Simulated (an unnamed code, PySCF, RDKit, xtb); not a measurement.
**AlSnH2ClF−: a search for the lowest isomer**

Task: start from the formula AlSnH2ClF− (charge -1), draw up candidate structures, narrow them down in stages, and characterise the one that lies lowest at 298.15 K.

Plan: many cheap relaxations first (GFN2-xTB), then density-functional screening, relaxation at r2SCAN-D4/def2-SVPD, vibrations and a final energy. The numbers are computed, not measured.

6 further runs of the same task are left out: 6 set aside as unsound or not needed.

## 1. Possible bonding patterns

A program enumerates the bonding patterns with one Lewis structure each (two rings at most, one unusual centre or charged pair), with their diastereomers. O–O, O–halogen and N–halogen bonds and N–N–N chains are not drawn. That gives 10 candidates.

| label | SMILES | spin |
| --- | --- | --- |
| c114 | [F][AlH2-][Sn][Cl] | singlet |
| c128 | [F][AlH][SnH-][Cl] | singlet |
| c266 | [F][Sn][AlH2-][Cl] | singlet |
| c315 | [F][Al@H-]([Cl])[SnH] | triplet |
| c323 | [F][Sn][AlH2-][Cl] | triplet |
| c499 | [F][Al]([Cl])[SnH2-] | singlet |
| c701 | [F][SnH-][AlH][Cl] | singlet |
| c808 | [F][Sn-]([AlH2])[Cl] | singlet |
| c869 | [F][AlH2-][Sn][Cl] | triplet |
| c908 | [F][Al@H-]([Cl])[SnH] | singlet |

Candidates are built by distance geometry, with a force field where one applies, in up to four conformers (letters a to d). 6 starts with atoms placed at random are added, to find patterns that the rules miss.

## 2. Cheap relaxation of all starts

All 20 starts are relaxed the same way. One of them, c678 (atoms placed at random), in full:

Contents of start.xyz:

```xyz
6
c678
Al    -1.519050    -0.192390     0.241620
Cl     0.844410     0.779670    -0.890770
F      1.144370     0.944790     0.863310
Sn    -0.003630    -1.867530     0.099500
H      0.520050    -0.005620    -2.017950
H     -1.338650    -0.947870     1.319800
```

Started as:

```bash
$ xtb start.xyz --gfn 2 --opt --chrg -1
```

Output, shortened:

```text
* xtb version 6.7.1
[...]
          :  # basis functions                  36          :
[...]
          :  # electrons                        24          :
[...]
          :  Hamiltonian                  GFN2-xTB          :
[...]
          :  net charge                         -1          :
          :  unpaired electrons                  0          :
[...]
   *** convergence criteria satisfied after 26 iterations ***
[...]
   *** GEOMETRY OPTIMIZATION CONVERGED AFTER 73 ITERATIONS ***
[...]
   *** convergence criteria satisfied after 3 iterations ***
[...]
         ::                     SUMMARY                     ::
         :::::::::::::::::::::::::::::::::::::::::::::::::::::
         :: total energy             -13.892809132535 Eh    ::
         :: gradient norm              0.000431004973 Eh/a0 ::
         :: HOMO-LUMO gap              3.807715678992 eV    ::
         ::.................................................::
         :: SCC energy               -13.915864041118 Eh    ::
         :: -> isotropic ES            0.129030547068 Eh    ::
         :: -> anisotropic ES          0.004145585421 Eh    ::
         :: -> anisotropic XC         -0.000802524805 Eh    ::
         :: -> dispersion             -0.005221592805 Eh    ::
         :: repulsion energy           0.023054908583 Eh    ::
         :: add. restraining           0.000000000000 Eh    ::
         :: total charge              -1.000000000000 e     ::
         :::::::::::::::::::::::::::::::::::::::::::::::::::::
[...]
        12        2.0000           -0.1785585              -4.8588 (HOMO)
        13                         -0.0386275              -1.0511 (LUMO)
[...]
     #   Z          covCN         q      C6AA      α(0)
     1  13 Al       2.348     0.319   105.214    21.697
     2  17 Cl       0.767    -0.404   112.137    16.199
     3   9 F        0.671    -0.368    13.140     4.279
     4  50 Sn       2.673    -0.082   409.813    40.078
     5   1 H        0.884    -0.232    13.631     5.779
     6   1 H        0.880    -0.233    13.747     5.804
[...]
     #   Z sym  total        # sym  WBO       # sym  WBO       # sym  WBO
 ---------------------------------------------------------------------------
     1  13 Al   3.281 --     3 F    1.103     2 Cl   1.025     4 Sn   0.986
     2  17 Cl   1.085 --     1 Al   1.025
     3   9 F    1.134 --     1 Al   1.103
     4  50 Sn   2.753 --     1 Al   0.986     5 H    0.870     6 H    0.842
     5   1 H    0.946 --     4 Sn   0.870
     6   1 H    0.946 --     4 Sn   0.842
 ---------------------------------------------------------------------------
[...]
molecular dipole:
                 x           y           z       tot (Debye)
 q only:       -0.622      -0.085       0.345
   full:       -0.908      -0.169       0.605       2.807
molecular quadrupole (traceless):
[...]
          | TOTAL ENERGY              -13.892809132535 Eh   |
          | GRADIENT NORM               0.000431004973 Eh/α |
          | HOMO-LUMO GAP               3.807715678992 eV   |
           -------------------------------------------------
[...]
```

## 3. What the search left

20 of the 20 relaxations converged; 7 ended on a minimum already found. 13 distinct structures remain:

| label | start | SMILES after | spin | energy (kcal/mol) | note |
| --- | --- | --- | --- | --- | --- |
| c678 | random and drawn | [F][Al]([Cl])[SnH2-] | singlet | 0.0 |  |
| c499a | drawn | [F][Al]([Cl])[SnH2-] | singlet | 0.3 |  |
| c128b | drawn | [F][AlH][SnH-][Cl] | singlet | 8.3 |  |
| c350 | random and drawn | [F][AlH][SnH-][Cl] | singlet | 10.5 |  |
| c315b | drawn | [F][Al@H-]([Cl])[SnH] | triplet | 30.6 |  |
| c103 | random | [F][Sn][Al][Cl].[H].[H] ‡ | singlet | 33.3 | loosely bound |
| c300 | random | [F][SnH-][AlH][Cl] | singlet | 33.4 |  |
| c266a | drawn | [F][SnH-][AlH][Cl] | singlet | 33.5 | bonds changed |
| c869b | drawn | [F][AlH2-][Sn][Cl] | triplet | 34.1 |  |
| c869a | drawn | [F][AlH2-][Sn][Cl] | triplet | 34.6 |  |
| c808a | drawn | [F][Sn-]([AlH2])[Cl] | singlet | 43.9 |  |
| c323b | drawn | [F][Sn][AlH2-][Cl] | triplet | 54.9 |  |
| c660 | random | [Cl][AlH][Sn].[FH] ‡ | singlet | 108.4 | fell apart |

‡ marks the bonded skeleton alone, with all bonds drawn single: no Lewis structure was assigned that passes a check against the bond lengths.

GFN2-xTB has no spin polarisation, so it can't rank spin states and is rough for open shells.

## 4. Single points on the low minima

A choice of the minima (the low ones first, few conformers of a pattern, up to a cap) and the lowest that fell apart get a single point at r2SCAN-D4/def2-SVPD on the tight-binding geometry, and one at HF/STO-3G for comparison. The lowest singlets are also tried as triplets at the same geometry (label ending in t). The first, c678:

Contents of input.yaml:

```yaml
basis:
  gaussian: {orbitals: def2-SVPD}
crystal:
  periodic: [false, false, false]
  atoms:
    - {symbol: Al, position_ang: [0.189772, 0.650779, 0.209743]}
    - {symbol: Cl, position_ang: [1.178300, 1.905793, -1.184824]}
    - {symbol: F, position_ang: [0.696803, 1.316442, 1.694948]}
    - {symbol: Sn, position_ang: [-1.458874, -1.330497, 0.031078]}
    - {symbol: H, position_ang: [-0.928373, -1.512060, -1.686275]}
    - {symbol: H, position_ang: [-0.030126, -2.319406, 0.550840]}
scf: {lower_state_search: off}
hamiltonian: {xc: {name: r2SCAN}, dispersion: d4}
output: {orbitals: {seedname: orbitals}}
total_charge: -1
```

Started as:

```bash
$ dft run input.yaml --threads 2 --pin off --max-ram 4350MiB --events-out events.jsonl --progress --plain --runs-dir runs
```

Output, shortened:

```text
Warning: RAYON_NUM_THREADS=2 ignored (pool sized by the plan → 2); use --threads N
Functional definition: r2SCAN
  name "r2SCAN"
[...]
1171 factors; their error is unknown
[...]
mean field -27697.97512599 eV, -1017.8818115183 hartree, gradient 2.8e-6 eV, S^2 0.000000; 0 other end points of the search recorded, 0 dependent functions left out
reference -27697.97514152 eV, -1017.8818120891 hartree; 32, 32 occupied and 90, 90 virtual orbitals, 1171 factors
Total energy: -27698.01417732 eV, -1017.8832466282 hartree
Checks for a lower state left out: stability, starts, cluster_reference, orbital_swaps, neighbouring_geometries, increment
```

It took 3.6 s on 2 threads of Intel Xeon Platinum 8375C at 2.90GHz (Ice Lake), shared host; peak memory 0.17 GiB.

Relative energies in kcal/mol, each column from its lowest structure that stays in one piece:

| label | SMILES | spin | GFN2-xTB | HF/STO-3G | r2SCAN-D4/def2-SVPD |
| --- | --- | --- | --- | --- | --- |
| c678 | [F][Al]([Cl])[SnH2-] | singlet | 0.0 | 0.0 | 0.0 |
| c499a | [F][Al]([Cl])[SnH2-] | singlet | 0.3 | 1.7 | 1.3 |
| c315b | [F][Al@H-]([Cl])[SnH] | triplet | 30.6 | 3.6 | 12.9 |
| c128b | [F][AlH][SnH-][Cl] | singlet | 8.3 | 14.8 | 14.1 |
| c350 | [F][AlH][SnH-][Cl] | singlet | 10.5 | 15.2 | 15.4 |
| c869b | [F][AlH2-][Sn][Cl] | triplet | 34.1 | 19.2 | 20.6 |
| c869a | [F][AlH2-][Sn][Cl] | triplet | 34.6 | 16.1 | 22.2 |
| c660 | [Cl][AlH][Sn].[FH] ‡ | singlet | 108.4 | 121.3 | 68.7 |
| c678t | [F][Al]([Cl])[SnH2-] | triplet | – | – | 70.7 |
| c128bt | [F][AlH][SnH-][Cl] | triplet | – | – | 71.5 |

‡ marks the bonded skeleton alone, with all bonds drawn single: no Lewis structure was assigned that passes a check against the bond lengths.

## 5. Relaxing the best candidates

5 candidates are relaxed at r2SCAN-D4/def2-SVPD (chosen among the lowest in one piece, with other spins of them). The first, c678:

input.yaml, as its differences from that of step 4:

```diff
@@ -11,5 +11,5 @@
     - {symbol: H, position_ang: [-0.030126, -2.319406, 0.550840]}
-scf: {lower_state_search: off}
+relax: {f_tol: 0.003}
+total_charge: -1
 hamiltonian: {xc: {name: r2SCAN}, dispersion: d4}
-output: {orbitals: {seedname: orbitals}}
-total_charge: -1
+scf: {lower_state_search: "off"}
```

Started as:

```bash
$ dft run input.yaml --threads 2 --pin off --max-ram 4350MiB --events-out events.jsonl --progress --plain --runs-dir runs
```

Output:

```text
Warning: RAYON_NUM_THREADS=2 ignored (pool sized by the plan → 2); use --threads N
The last accepted step is kept in runs//last_step.txt (removed where the run ends without a failure and the disk answers)
[... 2 set-up lines as earlier in the session ...]
  parameter k0 = 0.174
  parameter k1 = 0.065
  parameter a1 = 4.9479
  exchange = r2scan_x(k0 = k0, k1 = k1, a1 = a1)
  correlation = r2scan_c
these checks for a lower state are left out or cut short: stability, starts, cluster_reference, orbital_swaps, neighbouring_geometries, increment
1171 factors; their error is unknown
mean field evaluation 1: about -27696.4254 eV, gradient 1.7e1 eV
mean field evaluation 2: about -27693.1935 eV, gradient 3.1e1 eV
mean field evaluation 4: about -27698.0009 eV, gradient 2.1e0 eV
mean field evaluation 8: about -27698.0221 eV, gradient 5.7e-2 eV
mean field evaluation 16: about -27697.9751 eV, gradient 1.1e-3 eV
mean field -27697.97512571 eV, -1017.8818115081 hartree, gradient 4.7e-6 eV, S^2 0.000000; 0 other end points of the search recorded, 0 dependent functions left out
the calculation of the forces begins
reference -27697.97514124 eV, -1017.8818120788 hartree; 32, 32 occupied and 90, 90 virtual orbitals, 1171 factors
relax step   1: F+E_penalty+E_count = -27698.01416151 eV  Δ(F+E_penalty+E_count) = +0.000e0 eV  max|allowed force component| = 8.396e-1 eV/Å  Δτ_max = 0.0000 Å  (17 SCF iters, accepted)
these checks for a lower state are left out or cut short: stability, starts, cluster_reference, orbital_swaps, neighbouring_geometries, increment
1171 factors; their error is unknown
mean field -27698.02407451 eV, -1017.8836103434 hartree, gradient 1.8e-6 eV, S^2 0.000000; 0 other end points of the search recorded, 0 dependent functions left out
the calculation of the forces begins
reference -27698.02409002 eV, -1017.8836109130 hartree; 32, 32 occupied and 90, 90 virtual orbitals, 1171 factors
relax step   2: F+E_penalty+E_count = -27698.06258252 eV  Δ(F+E_penalty+E_count) = -4.842e-2 eV  max|allowed force component| = 5.508e-1 eV/Å  Δτ_max = 0.1213 Å  (20 SCF iters, accepted)
these checks for a lower state are left out or cut short: stability, starts, cluster_reference, orbital_swaps, neighbouring_geometries, increment
1171 factors; their error is unknown
mean field evaluation 32: about -27698.0572 eV, gradient 8.5e-5 eV
mean field -27698.05718275 eV, -1017.8848270486 hartree, gradient 2.3e-6 eV, S^2 0.000000; 0 other end points of the search recorded, 0 dependent functions left out
the calculation of the forces begins
reference -27698.05719823 eV, -1017.8848276176 hartree; 32, 32 occupied and 90, 90 virtual orbitals, 1171 factors
relax step   3: F+E_penalty+E_count = -27698.09571344 eV  Δ(F+E_penalty+E_count) = -3.313e-2 eV  max|allowed force component| = 1.788e-1 eV/Å  Δτ_max = 0.0638 Å  (20 SCF iters, accepted)
[... from here on, the SCF cycles and remarks between the steps are left out ...]
relax step   4: F+E_penalty+E_count = -27698.09936371 eV  Δ(F+E_penalty+E_count) = -3.650e-3 eV  max|allowed force component| = 1.226e-1 eV/Å  Δτ_max = 0.1015 Å  (20 SCF iters, accepted)
relax step   5: F+E_penalty+E_count = -27698.10319676 eV  Δ(F+E_penalty+E_count) = -3.833e-3 eV  max|allowed force component| = 6.937e-2 eV/Å  Δτ_max = 0.0268 Å  (22 SCF iters, accepted)
relax step   6: F+E_penalty+E_count = -27698.10949519 eV  Δ(F+E_penalty+E_count) = -6.298e-3 eV  max|allowed force component| = 1.328e-1 eV/Å  Δτ_max = 0.1293 Å  (20 SCF iters, accepted)
relax step   7: F+E_penalty+E_count = -27698.11401107 eV  Δ(F+E_penalty+E_count) = -4.516e-3 eV  max|allowed force component| = 1.742e-1 eV/Å  Δτ_max = 0.1241 Å  (20 SCF iters, accepted)
relax step   8: F+E_penalty+E_count = -27698.11658464 eV  Δ(F+E_penalty+E_count) = -2.574e-3 eV  max|allowed force component| = 1.103e-1 eV/Å  Δτ_max = 0.0345 Å  (22 SCF iters, accepted)
relax step   9: F+E_penalty+E_count = -27698.11887782 eV  Δ(F+E_penalty+E_count) = -2.293e-3 eV  max|allowed force component| = 4.854e-2 eV/Å  Δτ_max = 0.0423 Å  (22 SCF iters, accepted)
relax step  10: F+E_penalty+E_count = -27698.11847684 eV  Δ(F+E_penalty+E_count) = +4.010e-4 eV  max|allowed force component| = 9.000e-2 eV/Å  Δτ_max = 0.0346 Å  (22 SCF iters, rejected (line search))
relax step  11: F+E_penalty+E_count = -27698.11943666 eV  Δ(F+E_penalty+E_count) = -5.588e-4 eV  max|allowed force component| = 5.809e-3 eV/Å  Δτ_max = 0.0169 Å  (22 SCF iters, accepted)
relax step  12: F+E_penalty+E_count = -27698.11966100 eV  Δ(F+E_penalty+E_count) = -2.243e-4 eV  max|allowed force component| = 1.678e-2 eV/Å  Δτ_max = 0.0286 Å  (22 SCF iters, accepted)
relax step  13: F+E_penalty+E_count = -27698.11959064 eV  Δ(F+E_penalty+E_count) = +7.036e-5 eV  max|allowed force component| = 1.518e-2 eV/Å  Δτ_max = 0.0210 Å  (23 SCF iters, rejected (line search))
relax step  14: F+E_penalty+E_count = -27698.11970817 eV  Δ(F+E_penalty+E_count) = -4.717e-5 eV  max|allowed force component| = 1.170e-3 eV/Å  Δτ_max = 0.0057 Å  (14 SCF iters, accepted)
these checks for a lower state are left out or cut short: stability, starts, cluster_reference, orbital_swaps, neighbouring_geometries, increment
1171 factors; their error is unknown
mean field -27698.08143622 eV, -1017.8857183472 hartree, gradient 2.0e-6 eV, S^2 0.000000; 0 other end points of the search recorded, 0 dependent functions left out
the calculation of the forces begins
reference -27698.08145175 eV, -1017.8857189180 hartree; 32, 32 occupied and 90, 90 virtual orbitals, 1171 factors
relax step  15: F+E_penalty+E_count = -27698.11971192 eV  Δ(F+E_penalty+E_count) = -3.751e-6 eV  max|allowed force component| = 5.363e-4 eV/Å  Δτ_max = 0.0042 Å  (13 SCF iters, accepted)
Total energy: -27698.11972746 eV, -1017.8871255241 hartree
Atom 0 at     0.303459     0.654858     0.201361 Å, force    -0.000228    -0.000165    -0.000536 eV/Å
Atom 1 at     0.900079     2.238912    -1.222962 Å, force     0.000153     0.000351    -0.000018 eV/Å
Atom 2 at     1.007860     1.151863     1.683892 Å, force     0.000317     0.000039     0.000432 eV/Å
Atom 3 at    -1.483214    -1.284747    -0.156051 Å, force    -0.000297    -0.000414    -0.000129 eV/Å
Atom 4 at    -0.663248    -1.692494    -1.688911 Å, force     0.000021     0.000050     0.000023 eV/Å
Atom 5 at    -0.417433    -2.357342     0.798182 Å, force     0.000033     0.000138     0.000229 eV/Å
Dipole moment:    -0.255915    -0.060048    -0.012742 e Å
Checks for a lower state left out: stability, starts, cluster_reference, orbital_swaps, neighbouring_geometries, increment
```

It took 53 s on 2 threads of Intel Xeon Platinum 8375C at 2.90GHz (Ice Lake), shared host; peak memory 0.19 GiB.

Energy change by step (eV): 0.0000, -0.0484, -0.0816, -0.0852, -0.0890, -0.0953, -0.0998, -0.1024, -0.1047, -0.1043, -0.1053, -0.1055, -0.1054, -0.1055, -0.1056.

After the run. Bond lengths: Al1–Cl2 2.212 Å, Al1–F3 1.715 Å, Al1–Sn4 2.661 Å, Sn4–H5 1.786 Å, Sn4–H6 1.788 Å. Angles: Cl2–Al1–F3 103.8°, Cl2–Al1–Sn4 128.1°, F3–Al1–Sn4 127.1°, Al1–Sn4–H5 88.5°, Al1–Sn4–H6 88.0°, H5–Sn4–H6 92.7°.

## 6. Ranking at r2SCAN-D4/def2-SVPD

| label | spin | r2SCAN-D4/def2-SVPD (kcal/mol) | r2SCAN-D4/def2-SVPD, relaxed (kcal/mol) | time | note |
| --- | --- | --- | --- | --- | --- |
| c499a | singlet | 1.3 | 0.0 | 69 s | same minimum as c678 |
| c678 | singlet | 0.0 | 0.0 | 53 s |  |
| c315b | triplet | 12.9 | 9.2 | 3.4 min |  |
| c128b | singlet | 14.1 | 10.7 | 65 s | H-bridged |
| c350 | singlet | 15.4 | 11.4 | 71 s | H-bridged |

c499a: Bond lengths: Al1–Cl2 2.212 Å, Al1–F3 1.715 Å, Al1–Sn4 2.661 Å, Sn4–H5 1.788 Å, Sn4–H6 1.785 Å. Angles: Cl2–Al1–F3 103.8°, Cl2–Al1–Sn4 128.0°, F3–Al1–Sn4 127.1°, Al1–Sn4–H5 88.0°, Al1–Sn4–H6 88.5°, H5–Sn4–H6 92.7°.

c678: Bond lengths: Al1–Cl2 2.212 Å, Al1–F3 1.715 Å, Al1–Sn4 2.661 Å, Sn4–H5 1.786 Å, Sn4–H6 1.788 Å. Angles: Cl2–Al1–F3 103.8°, Cl2–Al1–Sn4 128.1°, F3–Al1–Sn4 127.1°, Al1–Sn4–H5 88.5°, Al1–Sn4–H6 88.0°, H5–Sn4–H6 92.7°.

c315b: Bond lengths: Al1–Cl2 2.206 Å, Al1–F3 1.714 Å, Al1–Sn4 2.756 Å, Al1–H5 1.603 Å, Sn4–H6 1.768 Å. Angles: Cl2–Al1–F3 108.7°, Cl2–Al1–Sn4 109.4°, F3–Al1–Sn4 105.1°, Cl2–Al1–H5 110.4°, F3–Al1–H5 113.4°, Sn4–Al1–H5 109.7°, Al1–Sn4–H6 120.1°.

c128b: Bond lengths: Al1–F3 1.729 Å, Al1–Sn4 2.634 Å, Cl2–Sn4 2.546 Å, Al1–H5 1.612 Å, Sn4–H6 1.970 Å. Angles: F3–Al1–Sn4 118.2°, Al1–Sn4–Cl2 92.0°, F3–Al1–H5 109.2°, Sn4–Al1–H5 131.3°, Al1–Sn4–H6 45.7°, Cl2–Sn4–H6 90.4°. H6 bridges Al1 and Sn4 (1.891 and 1.970 Å).

## 7. Harmonic analysis of the finalists

The lowest few in one piece go on as finalists (c350 drops out). Harmonic vibrations at r2SCAN-D4/def2-SVPD test each finalist and give the zero-point energy and the thermal terms. The first, c678:

Contents of input.yaml:

```yaml
crystal:
  periodic: [false, false, false]
  atoms:
    - {symbol: Al, position_ang: [0.303459, 0.654858, 0.201361]}
    - {symbol: Cl, position_ang: [0.900079, 2.238912, -1.222962]}
    - {symbol: F, position_ang: [1.007860, 1.151863, 1.683892]}
    - {symbol: Sn, position_ang: [-1.483214, -1.284747, -0.156051]}
    - {symbol: H, position_ang: [-0.663248, -1.692494, -1.688911]}
    - {symbol: H, position_ang: [-0.417433, -2.357342, 0.798182]}
basis:
  gaussian: {orbitals: def2-SVPD}
total_charge: -1
hamiltonian: {xc: {name: r2SCAN}, dispersion: d4}
scf: {lower_state_search: off}
phonons: {}
```

Started as:

```bash
$ dft run input.yaml --threads 2 --pin off --max-ram 4350MiB --events-out events.jsonl --progress --plain --runs-dir runs
```

Output, shortened:

```text
Warning: RAYON_NUM_THREADS=2 ignored (pool sized by the plan → 2); use --threads N
[... 2 set-up lines as earlier in the session ...]
[...]
1171 factors; their error is unknown
[...]
mean field -27698.08143716 eV, -1017.8857183818 hartree, gradient 6.2e-6 eV, S^2 0.000000; 0 other end points of the search recorded, 0 dependent functions left out
[...]
reference -27698.08145268 eV, -1017.8857189521 hartree; 32, 32 occupied and 90, 90 virtual orbitals, 1171 factors
[...]
1171 factors; their error is unknown
mean field -27698.08140312 eV, -1017.8857171309 hartree, gradient 3.0e-6 eV, S^2 0.000000; 0 other end points of the search recorded, 0 dependent functions left out
[...]
reference -27698.08141864 eV, -1017.8857177012 hartree; 32, 32 occupied and 90, 90 virtual orbitals, 1171 factors
[...]
1171 factors; their error is unknown
[...]
reference -27698.08144139 eV, -1017.8857185372 hartree; 32, 32 occupied and 90, 90 virtual orbitals, 1171 factors
Total energy: -27698.11972838 eV, -1017.8871255582 hartree
Atom 0 at     0.303459     0.654858     0.201361 Å, force    -0.000114    -0.000289    -0.000374 eV/Å
Atom 1 at     0.900079     2.238912    -1.222962 Å, force     0.000089     0.000598    -0.000211 eV/Å
Atom 2 at     1.007860     1.151863     1.683892 Å, force     0.000278    -0.000110     0.000460 eV/Å
Atom 3 at    -1.483214    -1.284747    -0.156051 Å, force    -0.000237    -0.000325    -0.000274 eV/Å
Atom 4 at    -0.663248    -1.692494    -1.688911 Å, force    -0.000007    -0.000042     0.000088 eV/Å
Atom 5 at    -0.417433    -2.357342     0.798182 Å, force    -0.000009     0.000168     0.000311 eV/Å
Dipole moment:    -0.255910    -0.060044    -0.012748 e Å
Vibrations: 65.09 102.60 117.33 154.80 237.96 407.19 421.45 461.09 739.21 750.13 1632.32 1643.31 cm⁻¹, zero-point energy 0.417361 eV
Checks for a lower state left out: stability, starts, cluster_reference, orbital_swaps, neighbouring_geometries, increment
```

Wall time 95 s (2 threads of Intel Xeon Platinum 8375C at 2.90GHz (Ice Lake), shared host); peak memory 0.18 GiB.

## 8. Zero-point energy and free-energy terms

At 298.15 K and 1 atm, ideal gas, rigid rotor and harmonic oscillator:

| label | SMILES | spin | point group | lowest mode (cm⁻¹) | zero-point (kcal/mol) | G − E (kcal/mol) |
| --- | --- | --- | --- | --- | --- | --- |
| c678 | [F][Al]([Cl])[SnH2-] | singlet | C1 | 65 | 9.6 | -12.4 |
| c315b | [F][Al@H-]([Cl])[SnH] | triplet | C1 | 37 | 9.8 | -13.1 |
| c128b | [F][AlH]1[H][Sn]1[Cl] ‡ | singlet | C1 | 60 | 10.1 | -11.3 |

Chiral structures get −RT ln 2 for their mirror image.

‡ marks the bonded skeleton alone, with all bonds drawn single: no Lewis structure was assigned that passes a check against the bond lengths.

(Part 1 of 2 ends here.)
